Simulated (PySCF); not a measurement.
**C3H11AsGe: NMR shifts, electronic excitations and K edges in gas and solvents**

Aim: compute the NMR shifts, electronic excitations and K edges of C3H11AsGe (`CC[CH2][GeH2][AsH2]`), and see what a dielectric continuum does where one was used.

Programs: PySCF 2.14.0, with density-fitted response routines of our own. Each step states its level of theory. These are calculated values for one molecule, in the gas phase or a continuum, unless marked as measured. Atoms are numbered from 0 throughout.

**1. The molecule as given**

16 atoms, charge 0, multiplicity 1; geometry from: GFN2-xTB.

Bonds of the start (Å): C0–C1 1.52, C1–C2 1.52, C2–Ge3 1.99, Ge3–As4 2.39, C0–H5 1.09, C0–H6 1.09, C0–H7 1.09, C1–H8 1.10, C1–H9 1.09, C2–H10 1.09, C2–H11 1.09, Ge3–H12 1.52, Ge3–H13 1.52, As4–H14 1.50, As4–H15 1.50.

**2. Relaxing the molecule at PBE0-D3(BJ)/def2-SVP**

Job settings and geometry (Å):

```
{"job": {"xc": "PBE0", "basis": "def2-SVP", "d3": "d3bj", "grid": 1, "kind": "geom"}, "charge": 0, "multiplicity": 1}
C     -1.711902     0.732220     0.091741
C     -1.141772    -0.214354     1.136646
C     -0.287733    -1.306469     0.505453
Ge     1.373085    -0.597312    -0.339180
As     2.360569     1.116746     1.010677
H     -0.904295     1.222765    -0.453225
H     -2.321626     0.184317    -0.623955
H     -2.328721     1.497788     0.557344
H     -0.526687     0.357566     1.844966
H     -1.961675    -0.665115     1.704062
H      0.008979    -2.020822     1.277447
H     -0.878517    -1.857637    -0.226813
H      1.078059    -0.206700    -1.780905
H      2.310645    -1.781460    -0.532013
H      1.503453     2.170068     0.367396
H      3.420539     1.377344    -0.016084
```

The log of the run:

```text
step   0  E = -4432.52813946  max force = 0.015889
step   1  E = -4432.53244974  max force = 0.005334
step   2  E = -4432.53266890  max force = 0.001154
step   3  E = -4432.53269006  max force = 0.000455
step   4  E = -4432.53270443  max force = 0.000523
step   5  E = -4432.53271232  max force = 0.000694
step   6  E = -4432.53273873  max force = 0.000798
step   7  E = -4432.53276188  max force = 0.000656
step   8  E = -4432.53277501  max force = 0.000565
step   9  E = -4432.53278835  max force = 0.000402
optimisation converged
```

It took 4.1 min on 1 thread, shared host.

Relaxation path:

```
step  energy from step 0 (eV)  largest force component (eV/Å)
   0                   0.0000                          0.8170
   1                  -0.1173                          0.2743
   2                  -0.1233                          0.0593
   3                  -0.1238                          0.0234
   4                  -0.1242                          0.0269
   5                  -0.1244                          0.0357
   6                  -0.1252                          0.0410
   7                  -0.1258                          0.0337
   8                  -0.1261                          0.0291
   9                  -0.1265                          0.0207
```

Close pairs (by a distance rule), those that changed most:

```
   bond  before (Å)  after (Å)  change (Å)
Ge3–As4       2.395      2.433      +0.038
As4–H15       1.499      1.525      +0.027
 C2–Ge3       1.994      1.968      -0.026
As4–H14       1.503      1.526      +0.024
Ge3–H12       1.523      1.544      +0.021
Ge3–H13       1.523      1.544      +0.021
  C0–H6       1.088      1.102      +0.014
 C2–H11       1.090      1.104      +0.013
```

The final coordinates are the input of the step that follows.

```
                         at the end point                value
  point group (found at 0.08 Å tolerance)                   C1
rotational constants (GHz, main isotopes)  2.421, 1.138, 0.882
                        dipole moment (D)                 1.12
```

**3. Shielding tensors: PBE0/pcSseg-1 in chloroform**

Job settings and geometry (Å):

```
{"job": {"kind": "nmr", "xc": "PBE0", "basis": "pcSseg-1", "solvent": "chloroform", "pop": true}, "charge": 0, "multiplicity": 1}
C     -1.930525     0.645323    -0.094768
C     -1.274994    -0.188274     0.995022
C     -0.413372    -1.336311     0.475879
Ge     1.094418    -0.797893    -0.668456
As     2.253471     1.042356     0.421971
H     -1.182945     1.148793    -0.729480
H     -2.552938     0.021268    -0.756411
H     -2.576326     1.427403     0.332029
H     -0.660352     0.466398     1.638841
H     -2.056570    -0.599008     1.657931
H      0.019260    -1.902504     1.316407
H     -1.021999    -2.051891    -0.103879
H      0.629343    -0.407301    -2.087615
H      2.089111    -1.971598    -0.795207
H      1.180724     2.047511     0.011948
H      3.085541     1.344678    -0.820205
```

Level: GIAO PBE0/pcSseg-1 NMR shielding, non-relativistic, IEF-PCM chloroform.

The log of the run:

```text
coarse grid: 57480 points
cycle   1  E = -4432.5924008300  dE = -1.420e+00  |g| = 1.101e+00  |ddm| = 3.558e+00
cycle   2  E = -4432.5691089875  dE =  2.329e-02  |g| = 9.991e-01  |ddm| = 9.693e-01
cycle   3  E = -4432.6673905884  dE = -9.828e-02  |g| = 1.465e-01  |ddm| = 6.589e-01
cycle   4  E = -4432.6706622028  dE = -3.272e-03  |g| = 3.734e-02  |ddm| = 1.302e-01
cycle   5  E = -4432.6709005792  dE = -2.384e-04  |g| = 6.441e-03  |ddm| = 3.034e-02
cycle   6  E = -4432.6709102246  dE = -9.645e-06  |g| = 1.389e-03  |ddm| = 7.469e-03
final grid: 118832 points
cycle   7  E = -4432.6708382292  dE =  4.414e-08  |g| = 1.577e-03  |ddm| = 2.816e-03
cycle   8  E = -4432.6708379309  dE =  2.983e-07  |g| = 1.964e-03  |ddm| = 2.877e-03
cycle   9  E = -4432.6708387301  dE = -7.991e-07  |g| = 1.012e-04  |ddm| = 1.617e-03
cycle  10  E = -4432.6708387325  dE = -2.477e-09  |g| = 1.791e-05  |ddm| = 1.118e-04
cycle  11  E = -4432.6708387326  dE = -6.094e-11  |g| = 3.211e-06  |ddm| = 1.505e-05
converged SCF energy = -4432.6708387326

GIAO shielding tensors (ppm)
atom      isotropic    diamagn.    paramagn.     s11        s22        s33       span
  0 C      168.648     248.581     -79.933    158.733    163.441    183.771     25.038
  1 C      163.106     246.221     -83.115    157.204    161.284    170.831     13.627
  2 C      168.392     250.374     -81.982    159.266    163.765    182.145     22.879
  3 Ge    1485.122    2755.925   -1270.803   1376.967   1486.927   1591.471    214.505
  4 As    1967.062    2876.991    -909.929   1865.059   1915.103   2121.023    255.965
  5 H       30.246      31.557      -1.310     24.768     32.299     33.671      8.903
  6 H       30.503      29.749       0.755     26.499     27.908     37.102     10.603
  7 H       30.156      28.635       1.521     25.852     26.595     38.019     12.167
  8 H       30.075      31.509      -1.434     25.634     30.408     34.183      8.549
  9 H       29.490      29.025       0.465     23.605     27.575     37.291     13.686
 10 H       30.074      30.334      -0.260     24.346     28.307     37.570     13.225
 11 H       30.177      30.551      -0.374     24.778     28.111     37.643     12.865
 12 H       26.603      29.417      -2.814     20.598     21.643     37.569     16.971
 13 H       27.183      28.798      -1.615     20.494     22.119     38.935     18.440
 14 H       29.221      29.411      -0.190     20.900     25.956     40.807     19.908
 15 H       29.347      28.599       0.749     21.865     23.778     42.398     20.533
```

It took 55 s on 1 thread, shared host.

Shifts follow as δ = σ(reference) − σ, with reference shieldings (ppm) from runs at the same level and on the same kind of geometry: ¹H TMS 31.25, ¹³C TMS 185.2, ⁷³Ge GeMe4 1330, ⁷⁵As AsH3 1914. The references are single molecules in the same continuum. Shifts against hydride references such as AlH4− lie on their own scale. Atoms listed in one row are averaged.

```
     atoms                              environment  σ (ppm)  δ (ppm)
        C1                                  sp3 CH2    163.1     22.1
        C2                     sp3 CH2 bonded to Ge    168.4     16.8
        C0                            methyl carbon    168.6     16.5
  H12, H13  hydrogen on a germanium bonded to C, As    26.89     4.35
  H14, H15      hydrogen on an arsenic bonded to Ge    29.28     1.96
    H8, H9                   hydrogen on an sp3 CH2    29.78     1.46
  H10, H11      hydrogen on an sp3 CH2 bonded to Ge    30.13     1.12
H5, H6, H7              hydrogen on a methyl carbon    30.30     0.95
       Ge3           germanium bonded to C, As, 2 H     1485     -156
       As4                arsenic bonded to Ge, 2 H     1967      -53
```

Charges from the same density, by scheme (e):

```
atoms  Mulliken    IAO  Hirshfeld  ESP fit
   C0     -0.31  -0.41      -0.12    -0.26
   C1     -0.26  -0.24      -0.07     0.17
   C2     -0.48  -0.49      -0.14    -0.28
  Ge3      0.27   0.43       0.26     0.34
  As4     -0.30  -0.06       0.01    -0.27
```

Mayer bond orders: C0–C1 1.05, C1–C2 1.03, C2–Ge3 0.96, Ge3–As4 0.96.

**4. TDDFT and polarisability: PBE0/def2-SVPD**

Same as in step 3 but for these lines:

```diff
@@ -1,2 +1,2 @@
-{"job": {"kind": "nmr", "xc": "PBE0", "basis": "pcSseg-1", "solvent": "chloroform", "pop": true}, "charge": 0, "multiplicity": 1}
+{"job": {"kind": "uv", "xc": "PBE0", "basis": "def2-SVPD", "dynamic": true, "nstates": 6, "ntriplets": 0}, "charge": 0, "multiplicity": 1}
 C     -1.930525     0.645323    -0.094768
```

Method: TDDFT PBE0/def2-SVPD, vertical, gas phase, core orbitals frozen in the response.

The log of the run:

```text
coarse grid: 57480 points
cycle   1  E = -4432.4843709939  dE = -1.285e+00  |g| = 4.975e-01  |ddm| = 4.829e+00
cycle   2  E = -4432.4676107956  dE =  1.676e-02  |g| = 5.679e-01  |ddm| = 1.119e+00
cycle   3  E = -4432.5273045940  dE = -5.969e-02  |g| = 5.197e-02  |ddm| = 6.395e-01
cycle   4  E = -4432.5278906333  dE = -5.860e-04  |g| = 1.666e-02  |ddm| = 9.267e-02
cycle   5  E = -4432.5279532221  dE = -6.259e-05  |g| = 5.568e-03  |ddm| = 2.614e-02
cycle   6  E = -4432.5279598029  dE = -6.581e-06  |g| = 9.171e-04  |ddm| = 8.191e-03
final grid: 118832 points
cycle   7  E = -4432.5278747485  dE = -1.269e-07  |g| = 1.040e-03  |ddm| = 1.013e-02
cycle   8  E = -4432.5278746388  dE =  1.097e-07  |g| = 1.272e-03  |ddm| = 3.434e-03
cycle   9  E = -4432.5278749870  dE = -3.483e-07  |g| = 9.247e-05  |ddm| = 1.817e-03
cycle  10  E = -4432.5278749888  dE = -1.821e-09  |g| = 1.128e-05  |ddm| = 1.252e-04
cycle  11  E = -4432.5278749889  dE = -2.365e-11  |g| = 6.634e-06  |ddm| = 3.077e-05
converged SCF energy = -4432.5278749889

Static polarisability (au): isotropic 103.881, principal 90.906 102.846 117.890

Singlet excitations
state   eV       nm        f      main configurations
  1   6.2022    199.9   0.01752   H->L+1 0.59, H->L 0.38
  2   6.2447    198.5   0.02094   H->L+2 0.80, H->L 0.09
  3   6.4681    191.7   0.30935   H->L 0.45, H->L+1 0.28, H->L+2 0.16
  4   7.0552    175.7   0.01581   H->L+3 0.86
  5   7.0626    175.6   0.01698   H-1->L 0.94
  6   7.2663    170.6   0.03953   H-1->L+1 0.94
```

It took 87 s on 1 thread, shared host.

The orbitals next to the gap, with their largest atomic shares:

```
orbital     eV                         atoms
 HOMO−3  -9.32  Ge3 26 %, H12 17 %, As4 14 %
 HOMO−2  -8.73  Ge3 25 %, As4 24 %, H13 19 %
 HOMO−1  -8.14   C2 26 %, Ge3 19 %, As4 15 %
   HOMO  -7.21   As4 60 %, Ge3 18 %, H14 6 %
   LUMO  -0.01  As4 30 %, Ge3 29 %, H12 10 %
 LUMO+1   0.23  As4 35 %, Ge3 17 %, H14 13 %
 LUMO+2   0.40  As4 46 %, H15 14 %, H14 10 %
```

With each of the 6 states as a Gaussian band of 0.4 eV half-width at 1/e, the curve within the window shown has maxima at 192 nm (ε 14,000) L/(mol cm). Beyond the last state computed it falls off for lack of states. The curve at chosen wavelengths:

(nm, ε (L/mol/cm)): (164, 1185), (166, 1691), (169, 2454), (171, 2900), (173, 3310), (175, 3767), (178, 4823), (180, 5934), (182, 7394), (185, 9978), (187, 11635), (189, 12937), (191, 13672), (194, 13515), (196, 12626), (198, 11273), (200, 9648), (203, 7101), (205, 5536), (207, 4178), (210, 2591), (212, 1822), (214, 1250), (216, 838), (219, 443), (221, 282)

Further results of this job:

```
           property  computed
  dipole moment (D)      1.09
polarisability (Å³)     15.39
 HOMO–LUMO gap (eV)      7.20
      −ε(HOMO) (eV)      7.21
C6 with itself (au)      3745
```

**5. TDDFT and polarisability: PBE0/def2-SVPD in chloroform**

Same as in step 4 but for these lines:

```diff
@@ -1,2 +1,2 @@
-{"job": {"kind": "uv", "xc": "PBE0", "basis": "def2-SVPD", "dynamic": true, "nstates": 6, "ntriplets": 0}, "charge": 0, "multiplicity": 1}
+{"job": {"kind": "uv", "xc": "PBE0", "basis": "def2-SVPD", "solvent": "chloroform", "nstates": 6, "ntriplets": 0}, "charge": 0, "multiplicity": 1}
 C     -1.930525     0.645323    -0.094768
```

Method: TDDFT PBE0/def2-SVPD, vertical, IEF-PCM chloroform (non-equilibrium linear response), core orbitals frozen in the response.

The log of the run:

```text
coarse grid: 57480 points
cycle   1  E = -4432.4869364557  dE = -1.287e+00  |g| = 4.941e-01  |ddm| = 4.826e+00
cycle   2  E = -4432.4733367391  dE =  1.360e-02  |g| = 5.557e-01  |ddm| = 1.117e+00
cycle   3  E = -4432.5289041257  dE = -5.557e-02  |g| = 4.516e-02  |ddm| = 6.203e-01
cycle   4  E = -4432.5293230158  dE = -4.189e-04  |g| = 1.532e-02  |ddm| = 8.217e-02
cycle   5  E = -4432.5293738453  dE = -5.083e-05  |g| = 5.244e-03  |ddm| = 2.468e-02
cycle   6  E = -4432.5293796723  dE = -5.827e-06  |g| = 6.141e-04  |ddm| = 7.543e-03
final grid: 118832 points
cycle   7  E = -4432.5292945768  dE = -1.756e-07  |g| = 6.194e-04  |ddm| = 9.757e-03
cycle   8  E = -4432.5292945581  dE =  1.863e-08  |g| = 6.937e-04  |ddm| = 1.873e-03
cycle   9  E = -4432.5292946446  dE = -8.652e-08  |g| = 5.160e-05  |ddm| = 9.362e-04
cycle  10  E = -4432.5292946453  dE = -6.330e-10  |g| = 1.019e-05  |ddm| = 7.885e-05
converged SCF energy = -4432.5292946453

Static polarisability (au): isotropic 135.642, principal 120.569 133.207 153.150

Singlet excitations
state   eV       nm        f      main configurations
  1   6.2311    199.0   0.04127   H->L+1 0.79, H->L 0.13
  2   6.2555    198.2   0.11339   H->L+2 0.50, H->L 0.46
  3   6.3633    194.8   0.40185   H->L+2 0.41, H->L 0.36, H->L+1 0.18
  4   6.9829    177.6   0.03394   H-1->L 0.95
  5   7.1047    174.5   0.03225   H->L+3 0.79, H-1->L+1 0.11
  6   7.2106    171.9   0.04310   H-1->L+1 0.84, H->L+3 0.10
```

Wall time 75 s (1 thread, shared host).

In short: HOMO -7.16 eV, LUMO 0.07 eV; lowest singlet 6.23 eV.

**6. K-edge absorption: BHandHLYP/def2-SVPD+aug-pcX-1+pcseg-1**

Same as in step 5 but for these lines:

```diff
@@ -1,2 +1,2 @@
-{"job": {"kind": "uv", "xc": "PBE0", "basis": "def2-SVPD", "solvent": "chloroform", "nstates": 6, "ntriplets": 0}, "charge": 0, "multiplicity": 1}
+{"job": {"kind": "xas", "xc": "BHandHLYP", "basis": {"default": "aug-pcX-1", "H": "pcseg-1", "Ge": "def2-SVPD", "As": "def2-SVPD"}}, "charge": 0, "multiplicity": 1}
 C     -1.930525     0.645323    -0.094768
```

Method: core-valence-separated TDA BHandHLYP/aug-pcX-1 H:pcseg-1 Ge:def2-SVPD As:def2-SVPD, K edges, non-relativistic, gas phase.

The log of the run:

```text
coarse grid: 57480 points
cycle   1  E = -4433.1165952453  dE = -1.217e+00  |g| = 3.835e-01  |ddm| = 4.112e+00
cycle   2  E = -4433.1311819027  dE = -1.459e-02  |g| = 3.178e-01  |ddm| = 6.883e-01
cycle   3  E = -4433.1472742534  dE = -1.609e-02  |g| = 3.713e-02  |ddm| = 3.846e-01
cycle   4  E = -4433.1475460872  dE = -2.718e-04  |g| = 1.347e-02  |ddm| = 6.317e-02
cycle   5  E = -4433.1475819599  dE = -3.587e-05  |g| = 2.646e-03  |ddm| = 1.936e-02
cycle   6  E = -4433.1475837314  dE = -1.771e-06  |g| = 7.307e-04  |ddm| = 3.600e-03
final grid: 118832 points
cycle   7  E = -4433.1475144084  dE = -1.116e-07  |g| = 6.505e-04  |ddm| = 3.761e-03
cycle   8  E = -4433.1475144124  dE = -4.015e-09  |g| = 6.329e-04  |ddm| = 1.496e-03
cycle   9  E = -4433.1475145005  dE = -8.805e-08  |g| = 3.055e-05  |ddm| = 7.278e-04
cycle  10  E = -4433.1475145008  dE = -2.929e-10  |g| = 9.750e-06  |ddm| = 7.027e-05
converged SCF energy = -4433.1475145008

C K edge
   eV          f      from atoms
  285.318   0.00846   C0
  285.404   0.01237   C2
  285.572   0.01163   C1
  285.599   0.03868   C2
  285.993   0.02460   C2
  286.013   0.02478   C0
  286.062   0.02291   C0
  286.148   0.03290   C1
  286.395   0.00708   C2
  286.476   0.00714   C0
  286.628   0.00580   C1
  286.736   0.00175   C0
  286.754   0.00057   C1
  286.783   0.00480   C2
  286.976   0.00083   C2
  287.154   0.00148   C1
```

It took 38 s on 1 thread, shared host.

**7. Comparing the runs: electronic excitations**

Excitations and ground-state properties, with basis size and wall time:

```
                         run  lowest singlet (eV)  brightest (eV)      f  gap (eV)  α (Å³)  μ (D)  functions  time
              PBE0/def2-SVPD                 6.20            6.47  0.309      7.20   15.39   1.09        224  87 s
PBE0/def2-SVPD in chloroform                 6.23            6.36  0.402      7.23   20.10   1.32        224  75 s
```

**8. Results**

| quantity | value |
| --- | --- |
| point group | C1 |
| rotational constants (main isotopes) | 2.42, 1.14, 0.88 GHz |
| ¹³C shifts against TMS (PBE0/pcSseg-1, chloroform) | 22.1, 16.8, 16.5 ppm |
| ¹H shifts against TMS (PBE0/pcSseg-1, chloroform) | 4.35, 1.96, 1.46, 1.12, 0.95 ppm |
| ⁷³Ge shifts against GeMe4 (PBE0/pcSseg-1, chloroform) | -156 ppm |
| ⁷⁵As shifts against AsH3 (PBE0/pcSseg-1, chloroform) | -53 ppm |
| lowest singlet (PBE0/def2-SVPD) | 6.20 eV (200 nm), f = 0.018 |
| brightest single state of those computed | state 3, 6.47 eV, f = 0.309 |
| C K edge | first line 285.32 eV, strongest 285.60 eV (f = 0.039) |
| range of the lowest singlet | 6.20 to 6.23 eV |

What this shows: Over 9 steps the energy fell by 0.127 eV; of the bonded pairs, Ge3–As4 changed most, 2.395 to 2.433 Å. At PBE0/pcSseg-1: The widest tensor belongs to As4: span 256 ppm, with a paramagnetic part of -910 ppm. The first singlet state (HOMO→LUMO+1 0.59, HOMO→LUMO 0.38) lies at 6.20 eV and is weak; of the 6 states computed, the strongest absorption comes from state 3 at 6.47 eV. At the C edge the strongest single line lifts a 1s electron of C2 into several orbitals, led by LUMO (weight 0.37), 0.3 eV above the first line. Absolute edge energies from this method are off by several eV; spacings are better. The lowest singlet runs from 6.20 eV (PBE0/def2-SVPD) to 6.23 eV (PBE0/def2-SVPD in chloroform), while the orbital gap spans 7.20 to 7.23 eV. The lowest state need not be the same one in every run. Spin-orbit coupling is left out, which matters for shieldings and couplings at and beside the heavy atoms.
